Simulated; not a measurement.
# ClH5OW: molecular dynamics

Purpose: to follow the molecule's vibrations and see whether its bonds hold. The start is relaxed first. Runs: 40 steps of 2.5 fs under a Nosé-Hoover thermostat at 400 K; 166 steps of 0.5 fs at constant energy, with velocities drawn for 700 K; 166 steps of 0.5 fs at constant energy (fourth-order Milne integrator), with velocities drawn for 300 K.

Program: an electronic-structure code. Level of theory: RKS B3LYP-D4/def2-SVP. These are calculated values, not measurements.

### 1 Starting point

Bond lengths: W1–Cl2 2.390 Å, W1–O3 1.940 Å, O3–H4 1.010 Å, W1–H5 1.720 Å, W1–H6 1.720 Å, W1–H7 1.720 Å, W1–H8 1.720 Å. Angles (14 of 16 angles, heavy atoms first): Cl2–W1–O3 90.0°, Cl2–W1–H5 90.0°, Cl2–W1–H6 90.0°, Cl2–W1–H7 90.0°, Cl2–W1–H8 180.0°, O3–W1–H5 90.0°, O3–W1–H6 180.0°, O3–W1–H7 90.0°, O3–W1–H8 90.0°, W1–O3–H4 109.5°, H5–W1–H6 90.0°, H5–W1–H7 180.0°, H5–W1–H8 90.0°, H6–W1–H7 90.0°.

Coordinates:

```xyz
8

W     0.0000    0.0000    0.0000
Cl    0.0000    0.0000    2.3900
O     1.9400    0.0000    0.0000
H     2.2771   -0.9519   -0.0197
H     0.0000    1.7200    0.0000
H    -1.7200    0.0000    0.0000
H     0.0000   -1.7200    0.0000
H     0.0000    0.0000   -1.7200
```

### 2 Relaxing the start

File input.yaml:

```yaml
crystal:
  periodic: [false, false, false]
  atoms:
    - { symbol: W, position_ang: [0.0, 0.0, 0.0] }
    - { symbol: Cl, position_ang: [0.0, 0.0, 2.39] }
    - { symbol: O, position_ang: [1.94, 0.0, 0.0] }
    - { symbol: H, position_ang: [2.2771, -0.9519, -0.0197] }
    - { symbol: H, position_ang: [0.0, 1.72, 0.0] }
    - { symbol: H, position_ang: [-1.72, 0.0, 0.0] }
    - { symbol: H, position_ang: [0.0, -1.72, 0.0] }
    - { symbol: H, position_ang: [0.0, 0.0, -1.72] }
basis:
  gaussian: { orbitals: def2-SVP }
hamiltonian:
  xc: b3lyp
  dispersion: d4
relax:
  f_tol: 0.02
  max_steps: 40
output:
  orbitals: {}
```

Command:

```bash
dft run input.yaml --threads 2 --pin off --max-ram 3072MiB --backend cpu --events-out ev --progress --plain --runs-dir out
```

Standard output, cut to the lines that bear on the results:

```text
Warning: RAYON_NUM_THREADS=2 ignored (pool sized by the plan → 2); use --threads N
[...]
Functional definition: B3LYP
[...]
942 factors; integrals over basis functions are off by at most 2.3e-4 eV
[...]
mean field -16468.60739644 eV, -605.2101589961 hartree, gradient 7.8e-6 eV, S^2 0.000000; 0 other end points of the search recorded, 0 dependent functions left out
[...]
reference -16468.60770088 eV, -605.2101701842 hartree; 22, 22 occupied and 67, 67 virtual orbitals, 942 factors
relax step   1: F+E_penalty+E_count = -16468.89965525 eV  Δ(F+E_penalty+E_count) = +0.000e0 eV  max|allowed force component| = 5.185e0 eV/Å  Δτ_max = 0.0000 Å  (36 SCF iters, accepted)
[...]
relax step   5: F+E_penalty+E_count = -16473.01793737 eV  Δ(F+E_penalty+E_count) = -4.414e-1 eV  max|allowed force component| = 1.680e0 eV/Å  Δτ_max = 0.1929 Å  (38 SCF iters, accepted)
[...]
relax step   9: F+E_penalty+E_count = -16473.35865643 eV  Δ(F+E_penalty+E_count) = -6.431e-2 eV  max|allowed force component| = 6.663e-1 eV/Å  Δτ_max = 0.1917 Å  (34 SCF iters, accepted)
[...]
relax step  13: F+E_penalty+E_count = -16473.43523118 eV  Δ(F+E_penalty+E_count) = -3.884e-3 eV  max|allowed force component| = 1.256e-1 eV/Å  Δτ_max = 0.0385 Å  (32 SCF iters, accepted)
[...]
relax step  16: F+E_penalty+E_count = -16473.43567718 eV  Δ(F+E_penalty+E_count) = +3.805e-4 eV  max|allowed force component| = 2.409e-2 eV/Å  Δτ_max = 0.0156 Å  (35 SCF iters, rejected (line search))
[...]
relax step  17: F+E_penalty+E_count = -16473.43612059 eV  Δ(F+E_penalty+E_count) = -6.294e-5 eV  max|allowed force component| = 1.065e-2 eV/Å  Δτ_max = 0.0044 Å  (36 SCF iters, accepted)
942 factors; integrals over basis functions are off by at most 5.6e-4 eV
mean field -16473.15203206 eV, -605.3771712749 hartree, gradient 9.5e-6 eV, S^2 0.000000; 1 other end points of the search recorded, 0 dependent functions left out
[...]
reference -16473.15232281 eV, -605.3771819595 hartree; 22, 22 occupied and 67, 67 virtual orbitals, 942 factors
Total energy: -16473.43641133 eV, -605.3876220201 hartree
Atom 0 at     0.204986     0.125400     0.282528 Å, force    -0.010651    -0.005711    -0.001069 eV/Å
Atom 1 at    -0.489011     0.359774     2.465896 Å, force     0.000598     0.000105     0.000196 eV/Å
Atom 2 at     2.022458    -0.328972     0.144920 Å, force     0.008433    -0.000646    -0.000370 eV/Å
Atom 3 at     2.436081    -1.122928    -0.220882 Å, force    -0.002398     0.001548     0.001176 eV/Å
Atom 4 at     0.117213     1.671982    -0.403162 Å, force    -0.000195     0.000453    -0.001047 eV/Å
Atom 5 at    -1.217126    -0.766970     0.252838 Å, force     0.002631     0.003939     0.000758 eV/Å
Atom 6 at     0.119929    -1.198286    -0.737976 Å, force     0.000029     0.000752    -0.001627 eV/Å
Atom 7 at    -0.697429     0.308100    -1.133862 Å, force     0.001553    -0.000441     0.001984 eV/Å
Dipole moment:     0.393989    -0.208281    -0.142378 e Å
```

Wall time 37 s (2 threads of Arm Neoverse V2, shared host); peak memory 0.18 GiB.

The steps of the relaxation:

```csv
step,energy from step 1 (eV),largest force component (eV/Å)
1,0.0000,5.1849
2,-1.6331,1.9555
3,-2.7642,2.2840
4,-3.6769,1.4937
5,-4.1183,1.6797
6,-4.1758,1.2617
7,-4.2853,0.4827
8,-4.3947,0.8102
9,-4.4590,0.6663
10,-4.5090,0.3145
11,-4.5283,0.1465
12,-4.5317,0.1321
13,-4.5356,0.1256
14x,-4.5341,0.1765
15,-4.5364,0.0327
16x,-4.5360,0.0241
17,-4.5365,0.0107
```

Step 1 is the start. 2 steps were tried and not accepted (14, 16; marked x where the table lists them).

After: Bond lengths: W1–Cl2 2.303 Å, W1–O3 1.878 Å, O3–H4 0.967 Å, W1–H5 1.694 Å, W1–H6 1.679 Å, W1–H7 1.674 Å, W1–H8 1.689 Å. Angles (14 of 16 angles, heavy atoms first): Cl2–W1–O3 112.7°, Cl2–W1–H5 106.0°, Cl2–W1–H6 79.4°, Cl2–W1–H7 130.0°, Cl2–W1–H8 128.5°, O3–W1–H5 104.0°, O3–W1–H6 133.6°, O3–W1–H7 79.2°, O3–W1–H8 118.8°, W1–O3–H4 129.8°, H5–W1–H6 115.7°, H5–W1–H7 118.2°, H5–W1–H8 62.2°, H6–W1–H7 61.7°.

### 3 Run 1

40 steps of 2.5 fs under a Nosé-Hoover thermostat at 400 K, from the relaxed start.

File input.yaml:

```yaml
crystal:
  periodic: [false, false, false]
  atoms:
    - { symbol: W, position_ang: [0.204986, 0.1254, 0.282528] }
    - { symbol: Cl, position_ang: [-0.489011, 0.359774, 2.465896] }
    - { symbol: O, position_ang: [2.022458, -0.328972, 0.14492] }
    - { symbol: H, position_ang: [2.436081, -1.122928, -0.220882] }
    - { symbol: H, position_ang: [0.117213, 1.671982, -0.403162] }
    - { symbol: H, position_ang: [-1.217126, -0.76697, 0.252838] }
    - { symbol: H, position_ang: [0.119929, -1.198286, -0.737976] }
    - { symbol: H, position_ang: [-0.697429, 0.3081, -1.133862] }
basis:
  gaussian: { orbitals: def2-SVP }
hamiltonian:
  xc: b3lyp
  dispersion: d4
md:
  timestep: 2.5
  n_steps: 40
  ensemble: nvt_nose_hoover
  temperature: 400.0
  initial_velocities: maxwell_boltzmann
  seed: 803212
```

Command:

```bash
dft run input.yaml --threads 2 --pin off --max-ram 3072MiB --backend cpu --events-out ev --progress --plain --runs-dir out
```

Standard output, cut to the lines that bear on the results:

```text
Warning: RAYON_NUM_THREADS=2 ignored (pool sized by the plan → 2); use --threads N
[...]
[... 1 set-up line as earlier in the session ...]
[...]
943 factors; integrals over basis functions are off by at most 3.9e-4 eV
[...]
mean field -16473.15203390 eV, -605.3771713423 hartree, gradient 8.8e-5 eV, S^2 0.000000; 0 other end points of the search recorded, 0 dependent functions left out
[...]
reference -16473.15232487 eV, -605.3771820351 hartree; 22, 22 occupied and 67, 67 virtual orbitals, 943 factors
md step     0: t =     0.00 fs  T =   400.0 K  F+E_penalty+E_count = -16473.43612243 eV  E_kin = 0.310224 eV  conserved = -16473.12589843 eV  (29 SCF iters)
[...]
md step    10: t =    25.00 fs  T =  1487.9 K  F+E_penalty+E_count = -16473.26750321 eV  E_kin = 1.153983 eV  conserved = -16472.11946985 eV  (40 SCF iters, 55 dispersion substeps)
[...]
md step    40: t =   100.00 fs  T =  1633.2 K  F+E_penalty+E_count = -16460.67652163 eV  E_kin = 1.266621 eV  conserved = -16261.06756056 eV  (771 SCF iters, 551 dispersion substeps)
Total energy: -16460.67714619 eV, -604.9187276749 hartree
Atom 0 at     0.166512     0.153268     0.332487 Å, force    -0.481953    -1.488037    -2.223088 eV/Å
Atom 1 at    -0.643158     0.345144     2.432031 Å, force    -0.660990    -0.007229     0.253356 eV/Å
Atom 2 at     1.759967     0.526795     0.426410 Å, force     1.859641     0.458060    -0.066980 eV/Å
Atom 3 at    17.518033   -19.043655   -12.401022 Å, force    -0.001420     0.001225     0.001212 eV/Å
Atom 4 at    -0.173643     1.052023    -1.181764 Å, force    -0.199860    -0.441239     1.014110 eV/Å
Atom 5 at     0.400248    -1.462986    -0.593676 Å, force    -0.523452     1.497175     1.013730 eV/Å
Atom 6 at     2.105048    -6.415972     1.358568 Å, force    -0.002220     0.007026    -0.002771 eV/Å
Atom 7 at    -2.486661     6.611572    -1.813505 Å, force     0.010253    -0.026982     0.010429 eV/Å
Dipole moment:    -1.096933     0.821775     0.769076 e Å
```

Run time: 2.2 min. Hardware: 2 threads of Arm Neoverse V2, shared host; peak memory 0.2 GiB.

### 4 What the atoms did

One step in 2; energies are changes from step 0:

```csv
time (fs),T (K),potential energy change (meV/atom),conserved energy change (meV/atom)
0.0,400,0.0,0.00
5.0,210,27.7,9.26
10.0,144,36.1,11.27
15.0,308,19.4,10.38
20.0,682,183.5,210.44
25.0,1488,21.1,125.80
30.0,190116,801.3,22626.91
35.0,74609,924.9,22630.44
40.0,35759,806.1,22618.96
45.0,17673,756.9,22617.26
50.0,9301,784.8,22619.14
55.0,6112,694.6,22610.03
60.0,4459,707.9,22705.69
65.0,2574,756.7,22708.58
70.0,8365,1016.3,23691.07
75.0,21926,1335.0,26513.59
80.0,9728,1641.6,26519.77
85.0,5875,1606.0,26510.34
90.0,3383,1638.7,26521.14
95.0,2357,1596.6,26507.02
100.0,1633,1594.9,26507.29
```

time (fs), T (K) and a bar:
```
      0.0        400 
      5.0        210 
      7.5        188 
     12.5        135 
     17.5        426 
     22.5        380 
     25.0       1488 
     30.0     190116 ##############################
     35.0      74609 ############
     40.0      35759 ######
     42.5      24997 ####
     47.5      12680 ##
     52.5       7252 #
     57.5       5129 #
     60.0       4459 #
     65.0       2574 
     70.0       8365 #
     75.0      21926 ###
     77.5      14542 ##
     82.5       7118 #
     87.5       4641 #
     92.5       3114 
     95.0       2357 
    100.0       1633
```

Bonds that form or break, judged by distance (formed within 1.15 times the sum of covalent radii and held on average over 10 fs, broken when stretched by half; pairs already stretched at the start don't count as bonds):

```csv
time (fs),bond,event
30.0,O3–H4,breaks
75.0,W1–H7,breaks
75.0,W1–H8,breaks
```

On run 1: The run blows up, reaching 190116 K, so it describes no real motion.

### 5 Run 2

166 steps of 0.5 fs at constant energy, with velocities drawn for 700 K, from the relaxed start.

Edit input.yaml of step 3 so:

```diff
@@ -17,7 +17,7 @@
 md:
-  timestep: 2.5
-  n_steps: 40
-  ensemble: nvt_nose_hoover
-  temperature: 400.0
+  timestep: 0.5
+  n_steps: 166
+  ensemble: nve
+  temperature: 700.0
   initial_velocities: maxwell_boltzmann
-  seed: 803212
+  seed: 492042
```

Command:

```bash
dft run input.yaml --threads 2 --pin off --max-ram 3072MiB --backend cpu --events-out ev --progress --plain --runs-dir out
```

Standard output, cut to the lines that bear on the results:

```text
Warning: RAYON_NUM_THREADS=2 ignored (pool sized by the plan → 2); use --threads N
[...]
[... 1 set-up line as earlier in the session ...]
[...]
943 factors; integrals over basis functions are off by at most 3.9e-4 eV
[...]
mean field -16473.15203390 eV, -605.3771713423 hartree, gradient 8.8e-5 eV, S^2 0.000000; 0 other end points of the search recorded, 0 dependent functions left out
[...]
reference -16473.15232487 eV, -605.3771820351 hartree; 22, 22 occupied and 67, 67 virtual orbitals, 943 factors
md step     0: t =     0.00 fs  T =   700.0 K  F+E_penalty+E_count = -16473.43612243 eV  E_kin = 0.542892 eV  conserved = -16472.89323043 eV  (29 SCF iters)
[...]
md step    20: t =    10.00 fs  T =   237.5 K  F+E_penalty+E_count = -16473.07597486 eV  E_kin = 0.184182 eV  conserved = -16472.89179270 eV  (35 SCF iters, 13 dispersion substeps)
[...]
md step    40: t =    20.00 fs  T =   207.1 K  F+E_penalty+E_count = -16473.05141046 eV  E_kin = 0.160602 eV  conserved = -16472.89080823 eV  (34 SCF iters, 13 dispersion substeps)
[...]
md step    60: t =    30.00 fs  T =   279.4 K  F+E_penalty+E_count = -16473.10810227 eV  E_kin = 0.216711 eV  conserved = -16472.89139104 eV  (35 SCF iters, 13 dispersion substeps)
[...]
md step    80: t =    40.00 fs  T =   498.4 K  F+E_penalty+E_count = -16473.27940361 eV  E_kin = 0.386508 eV  conserved = -16472.89289520 eV  (34 SCF iters, 13 dispersion substeps)
md step    81: t =    40.50 fs  T =   508.3 K  F+E_penalty+E_count = -16473.28712812 eV  E_kin = 0.394193 eV  conserved = -16472.89293520 eV  (33 SCF iters, 13 dispersion substeps)
```

### 6 The log goes on: dynamics from the start

The log, continued, cut to the lines that bear on the results:

```text
md step    82: t =    41.00 fs  T =   498.1 K  F+E_penalty+E_count = -16473.27912088 eV  E_kin = 0.386271 eV  conserved = -16472.89285004 eV  (33 SCF iters, 13 dispersion substeps)
[...]
md step   103: t =    51.50 fs  T =   319.6 K  F+E_penalty+E_count = -16473.14002729 eV  E_kin = 0.247849 eV  conserved = -16472.89217788 eV  (34 SCF iters, 13 dispersion substeps)
[...]
md step   124: t =    62.00 fs  T =   146.0 K  F+E_penalty+E_count = -16473.00417158 eV  E_kin = 0.113205 eV  conserved = -16472.89096701 eV  (35 SCF iters, 13 dispersion substeps)
[...]
md step   145: t =    72.50 fs  T =   493.9 K  F+E_penalty+E_count = -16473.27590923 eV  E_kin = 0.383084 eV  conserved = -16472.89282566 eV  (34 SCF iters, 13 dispersion substeps)
[...]
Total energy: -16473.22976092 eV, -605.3800277577 hartree
Atom 0 at     0.203678     0.130651     0.266227 Å, force    -1.724213    -0.280942     0.767101 eV/Å
Atom 1 at    -0.464197     0.341168     2.501833 Å, force     0.252095     0.161114    -0.438899 eV/Å
Atom 2 at     1.998837    -0.325223     0.230354 Å, force     0.646201    -0.424135    -0.055480 eV/Å
Atom 3 at     2.420926    -1.189558     0.122659 Å, force     0.096962     0.053575    -0.205334 eV/Å
Atom 4 at     0.084897     1.543827    -0.639254 Å, force    -0.115561     0.449686     0.210027 eV/Å
Atom 5 at    -1.154192    -0.914107     0.427104 Å, force     0.368136     0.603420    -0.289209 eV/Å
Atom 6 at     0.014390    -1.162632    -0.752556 Å, force     0.358618    -0.393044     0.087231 eV/Å
Atom 7 at    -0.866476     0.251506    -1.047910 Å, force     0.117762    -0.169675    -0.075437 eV/Å
Dipole moment:     0.430955    -0.208133    -0.156074 e Å
```

Wall time 5.6 min (2 threads of Arm Neoverse V2, shared host); peak memory 0.17 GiB.

### 7 The trajectory

One step in 7; energies are changes from step 0:

```csv
time (fs),T (K),potential energy change (meV/atom),total energy change (meV/atom)
0.0,700,0.0,0.00
3.5,334,35.8,0.30
7.0,420,27.2,0.08
10.5,190,49.6,0.21
14.0,256,43.2,0.20
17.5,439,25.3,0.05
21.0,229,45.9,0.26
24.5,421,27.1,0.08
28.0,178,50.8,0.28
31.5,468,22.6,0.11
35.0,451,24.2,0.12
38.5,378,31.4,0.17
42.0,424,26.8,0.10
45.5,141,54.5,0.28
49.0,418,27.4,0.07
52.5,219,46.9,0.26
56.0,425,26.7,0.06
59.5,295,39.4,0.18
63.0,207,48.0,0.23
66.5,440,25.2,0.04
70.0,225,46.4,0.31
73.5,551,14.4,0.02
77.0,263,42.6,0.25
80.5,340,35.1,0.15
83.0,434,25.8,0.04
```

time (fs), T (K) and a bar:
```
      0.0        700 ##############################
      3.5        334 ##########
      7.0        420 ###############
     11.0        151 
     14.5        320 ##########
     18.0        390 #############
     21.5        267 #######
     25.5        364 ############
     29.0        193 ###
     32.5        558 ######################
     36.0        339 ###########
     39.5        470 ##################
     43.5        250 ######
     47.0        239 #####
     50.5        409 ##############
     54.0        209 ####
     57.5        473 ##################
     61.5        142 
     65.0        405 ##############
     68.5        276 #######
     72.0        438 ################
     76.0        370 ############
     79.5        254 ######
     83.0        434 ################
```

### 8 Positions and forces

Positions (Å) and forces (eV/Å):

```xyz
8
time_fs=10.5 T=190 dE=0.3969
W     0.200    0.126    0.278    1.564    0.036   -0.978
Cl   -0.476    0.359    2.464    0.141    0.011   -0.066
O     2.068   -0.344    0.192   -1.092    0.183   -0.099
H     2.586   -1.113   -0.091   -0.248    0.068   -0.092
H    -0.044    1.677   -0.449    0.317   -0.286    0.575
H    -1.145   -0.777    0.403   -0.793   -0.501   -0.328
H    -0.058   -1.117   -1.026    0.463    0.802    1.385
H    -0.846    0.477   -0.970   -0.354   -0.313   -0.398
8
time_fs=21.0 T=229 dE=0.3675
W     0.199    0.126    0.272   -0.958    0.282    2.180
Cl   -0.459    0.357    2.462    0.032   -0.168   -0.047
O     2.045   -0.344    0.233   -0.561    0.183   -0.310
H     2.567   -1.101   -0.068   -0.152    0.062   -0.045
H     0.028    1.721   -0.165   -0.090    0.442   -0.579
H    -1.242   -0.889    0.282    0.981    0.701    0.111
H     0.068   -1.053   -0.758   -0.087   -1.582   -1.485
H    -1.040    0.361   -0.939    0.836    0.081    0.175
8
time_fs=31.0 T=406 dE=0.2295
W     0.198    0.127    0.273    0.165   -0.247    0.376
Cl   -0.443    0.352    2.457   -0.123   -0.098   -0.006
O     1.994   -0.330    0.257    0.998   -0.022   -0.200
H     2.434   -1.101   -0.120    0.035   -0.050    0.004
H     0.089    1.783   -0.218   -0.043   -0.526   -0.290
H    -1.133   -0.818    0.221   -0.671   -0.393    0.062
H     0.237   -1.299   -0.812   -0.252    1.175    0.591
H    -0.821    0.326   -1.029   -0.107    0.161   -0.535
8
time_fs=41.5 T=469 dE=0.1797
W     0.195    0.128    0.276   -0.047    0.094   -1.645
Cl   -0.429    0.344    2.454   -0.360    0.069    0.481
O     1.992   -0.318    0.268    0.578   -0.136   -0.152
H     2.333   -1.116   -0.154    0.239   -0.112    0.046
H     0.118    1.609   -0.582    0.079   -0.002    0.503
H    -1.196   -0.811    0.220   -0.169   -0.002   -0.164
H     0.200   -1.197   -0.833   -0.077    0.414    0.625
H    -0.465    0.347   -1.297   -0.242   -0.324    0.306
8
time_fs=52.0 T=266 dE=0.3383
W     0.191    0.130    0.275    0.114    0.254   -0.087
Cl   -0.426    0.337    2.464   -0.433    0.112    0.437
O     2.027   -0.320    0.265   -0.732   -0.074   -0.174
H     2.413   -1.135   -0.091    0.105    0.028    0.048
H     0.199    1.539   -0.600   -0.050    0.662   -0.112
H    -1.342   -0.751    0.094    0.907    0.615    0.264
H     0.104   -1.132   -0.655    0.205   -1.775   -0.942
H    -0.323    0.115   -1.389   -0.116    0.179    0.565
8
time_fs=62.0 T=146 dE=0.4319
W     0.191    0.132    0.269    2.911   -0.710    0.211
Cl   -0.435    0.334    2.484   -0.289    0.141   -0.229
O     2.028   -0.327    0.252   -0.442    0.134    0.036
H     2.547   -1.114    0.029   -0.215    0.011   -0.013
H     0.232    1.688   -0.519   -0.153   -0.665   -0.004
H    -1.264   -0.534    0.114   -1.219   -0.954    0.039
H     0.185   -1.495   -0.555   -0.170    1.670    0.576
H    -0.446    0.043   -1.253   -0.423    0.371   -0.617
8
time_fs=72.5 T=494 dE=0.1602
W     0.200    0.131    0.266   -1.545    0.364    0.780
Cl   -0.451    0.335    2.500    0.128    0.166   -0.453
O     2.000   -0.324    0.240    0.500   -0.162    0.000
H     2.541   -1.121    0.133   -0.186    0.040   -0.082
H     0.150    1.577   -0.599    0.048    0.203   -0.025
H    -1.336   -0.679    0.273    0.766    0.190   -0.015
H     0.116   -1.306   -0.493   -0.120   -0.511   -0.673
H    -0.723    0.254   -1.205    0.409   -0.291    0.467
8
time_fs=83.0 T=434 dE=0.2067
W     0.204    0.131    0.266   -1.724   -0.281    0.767
Cl   -0.464    0.341    2.502    0.252    0.161   -0.439
O     1.999   -0.325    0.230    0.646   -0.424   -0.056
H     2.421   -1.190    0.123    0.097    0.054   -0.205
H     0.085    1.544   -0.639   -0.116    0.450    0.210
H    -1.154   -0.914    0.427    0.368    0.603   -0.289
H     0.014   -1.163   -0.753    0.359   -0.393    0.087
H    -0.867    0.252   -1.048    0.118   -0.170   -0.075
```

On run 2: The temperature starts at 700 K and averages 328 K in the second half, where it ranges from 141 to 551 K. About half is expected from a start at a minimum: kinetic energy passes into potential energy until both shares match. The total energy strays from its start by at most 0.31 meV/atom, 0.9 % of the mean kinetic energy, which is good for a step of 0.5 fs. No bond forms or breaks.

(Part 1 of 2 ends here.)
